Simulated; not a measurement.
# SiMo3 (element-swapped structure): how the settings move a single-point run

Question: which choices in the input matter for SiMo3 (element-swapped structure)?

Program: an electronic-structure code. Level of theory: reference: DFT PBE, plane waves, PAW, scalar-relativistic, no spin polarisation. These are calculated values, not measurements.

2 further runs of the same task are left out: 1 that didn't finish, 1 set aside as unsound or not needed.

## (1) Starting point

It takes space group Pm-3n (No. 223, cubic). Conventional cell: a = 4.887 Å, b = 4.887 Å, c = 4.887 Å, α = 90.00°, β = 90.00°, γ = 90.00°. Around Si (site symmetry m-3) lie 12 Mo at 2.73 Å. Mo (site symmetry -4m2) has 2 Mo at 2.44 Å and 4 Si at 2.73 Å as nearest neighbours.

As a file:

```cif
data_structure
_symmetry_space_group_name_H-M 'Pm-3n'
_symmetry_Int_Tables_number 223
_cell_length_a 4.8871
_cell_length_b 4.8871
_cell_length_c 4.8871
_cell_angle_alpha 90.000
_cell_angle_beta 90.000
_cell_angle_gamma 90.000
_cell_volume 116.72
loop_
_atom_site_label
_atom_site_type_symbol
_atom_site_symmetry_multiplicity
_atom_site_Wyckoff_symbol
_atom_site_fract_x
_atom_site_fract_y
_atom_site_fract_z
_atom_site_occupancy
Si1 Si 2 a 0.00000 0.00000 0.00000 1
Mo1 Mo 6 c 0.25000 0.00000 0.50000 1
```

## (2) Reference

Input file input.yaml:

```yaml
crystal:
  lattice:
    - [4.887136, 0.0, 0.0]
    - [0.0, 4.887136, 0.0]
    - [0.0, 0.0, 4.887136]
  atoms:
    - { symbol: Si, position: [0.0, 0.0, 0.0] }
    - { symbol: Si, position: [0.5, 0.5, 0.5] }
    - { symbol: Mo, position: [0.25, 0.0, 0.5] }
    - { symbol: Mo, position: [0.5, 0.75, 0.0] }
    - { symbol: Mo, position: [0.75, 0.0, 0.5] }
    - { symbol: Mo, position: [0.5, 0.25, 0.0] }
    - { symbol: Mo, position: [0.0, 0.5, 0.75] }
    - { symbol: Mo, position: [0.0, 0.5, 0.25] }
  symmetry: { tolerance: 0.0003 }
kpoints:
  mp_grid: { grid: [4, 4, 4], shift: [0, 0, 0] }
magnetization:
  spin_polarized: false
scf:
  occupations: { method: fermi_dirac }
hamiltonian:
  pseudopotentials: { kind: paw }
  xc: pbe
basis:
  ecutwfc: 420
output:
  forces: true
  stress: true
  eigenvalues: true
  write_density: true
  write_potential: true
  elf: true
  volumetric_format: npy
```

Command:

```sh
$ dft run input.yaml --threads 1 --pin off --max-ram 2560MiB --backend cpu --events-out ev --progress --plain --runs-dir out
```

## (3) Variant: xc pbesol

input.yaml: that of step 2 with these lines changed.

```diff
@@ -23,3 +23,3 @@
   pseudopotentials: { kind: paw }
-  xc: pbe
+  xc: pbesol
 basis:
```

## (4) Variant: eigensolver.kind davidson, preconditioner kerker_dos, hubbard.sites [{species: Mo, l: d, u_eff: 4.0}], hubbard.double_counting amf

input.yaml: that of step 2 with these lines changed.

```diff
@@ -21,2 +21,4 @@
   occupations: { method: fermi_dirac }
+  eigensolver: { kind: davidson }
+  mixing: { preconditioner: kerker_dos }
 hamiltonian:
@@ -24,2 +26,3 @@
   xc: pbe
+  hubbard: { sites: [{ species: Mo, l: d, u_eff: 4.0 }], double_counting: amf }
 basis:
@@ -30,5 +33 @@
   eigenvalues: true
-  write_density: true
-  write_potential: true
-  elf: true
-  volumetric_format: npy
```

Q: Predict the outcome of this session. Wanted: for each run, ending; energy change; pressure; gap; force.

**Answer**, as computed:

| run | ending | energy change | pressure (GPa) | gap (eV) | force (eV/Å) | cycles | time |
| --- | --- | --- | --- | --- | --- | --- | --- |
| reference | converged | 0 | 3.9 | 0.00 | 0.00 | 6 | 6.2 s |
| 1: xc pbesol | converged | not comparable | -3.2 | 0.00 | 0.00 | 6 | 6 s |
| 2: eigensolver.kind davidson, preconditioner kerker_dos, hubbard.sites [{species: Mo, l: d, u_eff: 4.0}], hubbard.double_counting amf | converged | -31.3 meV/atom (U changed: no physical gain or loss) | 4.9 | 0.00 | 0.00 | 8 | 9.2 s |

Times don't compare one to one where runs were asked for different outputs or read a saved state (see the inputs); cycles may leave out searches for a lower state.

Residual by cycle in the longest SCF loop of each run; runs are numbered as in the table. The quantity is the density residual dr2, in eV.

| cycle | reference | run 1 | run 2 |
| --- | --- | --- | --- |
| 1 | 0.0283 | 0.0409 | 13.8 |
| 2 | 0.00839 | 0.0109 | 1.62 |
| 3 | 9.5e-5 | 2.0e-4 | 0.105 |
| 4 | 5.2e-6 | 5.2e-6 | 0.00259 |
| 5 | 1.5e-7 | 1.3e-7 | 2.5e-4 |
| 6 | 4.7e-9 | 2.7e-9 | 1.3e-5 |
| 7 | - | - | 4.0e-7 |
| 8 | - | - | 1.6e-8 |

What this shows: A changed U is a change of model: its shifts are not errors of convergence. The reference leaves spin out although Mo can carry a moment, so its state need not be the lowest.

Caveats on the reference run: its mesh is coarse for a cell with so small a gap or none; the structure is made up and not relaxed.
